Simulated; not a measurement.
# AgBr: stress in a strained cell

Aim: deform AgBr (equal xy, yz and zx engineering shear strains of +1 %) and compute stress, forces and field gradients with LAPW, PAW and all-electron datasets made for the crystal.

Program: an electronic-structure code. Level of theory: DFT PBE, scalar-relativistic. These are calculated values, not measurements.

## 1. The starting structure

Symmetry: Fm-3m, No. 225, cubic system. The conventional cell has a = 5.772 Å, b = 5.772 Å, c = 5.772 Å, α = 90.00°, β = 90.00°, γ = 90.00°. Ag (site symmetry m-3m) has 6 Br at 2.89 Å as nearest neighbours. Br (site symmetry m-3m) is surrounded by 6 Ag at 2.89 Å.

Coordinates:

```cif
data_structure
_symmetry_space_group_name_H-M 'Fm-3m'
_symmetry_Int_Tables_number 225
_cell_length_a 5.7721
_cell_length_b 5.7721
_cell_length_c 5.7721
_cell_angle_alpha 90.000
_cell_angle_beta 90.000
_cell_angle_gamma 90.000
_cell_volume 192.31
loop_
_atom_site_label
_atom_site_type_symbol
_atom_site_symmetry_multiplicity
_atom_site_Wyckoff_symbol
_atom_site_fract_x
_atom_site_fract_y
_atom_site_fract_z
_atom_site_occupancy
Ag1 Ag 4 b 0.50000 0.00000 0.00000 1
Br1 Br 4 a 0.00000 0.00000 0.00000 1
```

The file gives the conventional cell by its symmetry; the runs use the cell typed in the input.

Atoms are numbered in the order of the input: Ag1, Br2.

## 2. The deformed structure

Space group Fm-3m before, R-3m after.

## 3. LAPW, all electrons

File input.yaml:

```yaml
crystal:
  lattice:
    - [0.0288605, 2.90048025, 2.90048025]
    - [2.90048025, 0.0288605, 2.90048025]
    - [2.90048025, 2.90048025, 0.0288605]
  atoms:
    - { symbol: Ag, position: [0.5, 0.5, 0.5] }
    - { symbol: Br, position: [0.0, 0.0, 0.0] }
kpoints:
  mp_grid: { grid: [7, 7, 7] }
  band_path:
    path:
      - [0.0, 0.0, 0.0]
      - [0.5, 0.5, 0.5]
      - [0.247543133, 0.5, 0.752456867]
      - [-0.247543133, 0.247543133, 0.5]
      - [0.0, 0.0, 0.5]
      - [0.0, 0.0, 0.0]
      - [-0.3737715665, 0.0, 0.3737715665]
      - [0.0, 0.3737715665, 0.6262284335]
      - [0.0, 0.5, 0.5]
    npoints: 5
scf:
  occupations: { method: fermi_dirac, width: 0.03 }
hamiltonian:
  xc: pbe
  pseudopotentials: { kind: all_electron, lapw: { basis_error: 0.0005 } }
output:
  forces: true
  stress: true
  eigenvalues: true
```

Command:

```
dft run input.yaml --threads 1 --pin off --max-ram 3072MiB --backend cpu --events-out ev --progress --plain --runs-dir out
```

## 4. Frozen-core PAW

File input.yaml:

```yaml
crystal:
  lattice:
    - [0.0288605, 2.90048025, 2.90048025]
    - [2.90048025, 0.0288605, 2.90048025]
    - [2.90048025, 2.90048025, 0.0288605]
  atoms:
    - { symbol: Ag, position: [0.5, 0.5, 0.5] }
    - { symbol: Br, position: [0.0, 0.0, 0.0] }
kpoints:
  mp_grid: { grid: [7, 7, 7] }
scf:
  occupations: { method: fermi_dirac, width: 0.03 }
hamiltonian:
  xc: pbe
  pseudopotentials: { kind: paw }
output:
  forces: true
  stress: true
  eigenvalues: true
  efg: { contact_densities: true }
```

## 5. All-electron PAW on datasets made for the crystal

Edit input.yaml of step 4 so:

```diff
@@ -14,3 +14,3 @@
   xc: pbe
-  pseudopotentials: { kind: paw }
+  pseudopotentials: { kind: all_electron, datasets: crystal }
 output:
```

(Steps that only read results are left out.)

Q: Predict the outcome of this session. Wanted: pressure; largest shear or deviatoric stress.

As calculated:

```
                                 quantity                                           value
                                 pressure  LAPW 1.52, PAW 1.52, crystal datasets 1.52 GPa
largest shear or deviatoric stress (LAPW)                                        0.07 GPa
```

What this shows: The largest part of the stress beyond the pressure is 0.07 GPa in size; the atoms are carried along and not relaxed. No run of the undeformed cell stands beside it, so the pressure holds what the given cell had before the change. PAW: stress within 0.01 GPa of LAPW. Crystal datasets: stress within 0.01 GPa of LAPW.

Timing: 3 timed runs behind this (inputs of 2 atoms) needed 2.9 to 13 s of wall time each, on one thread of Intel Xeon Platinum 8375C (Ice Lake). The hosts were shared, and the program was a development build.
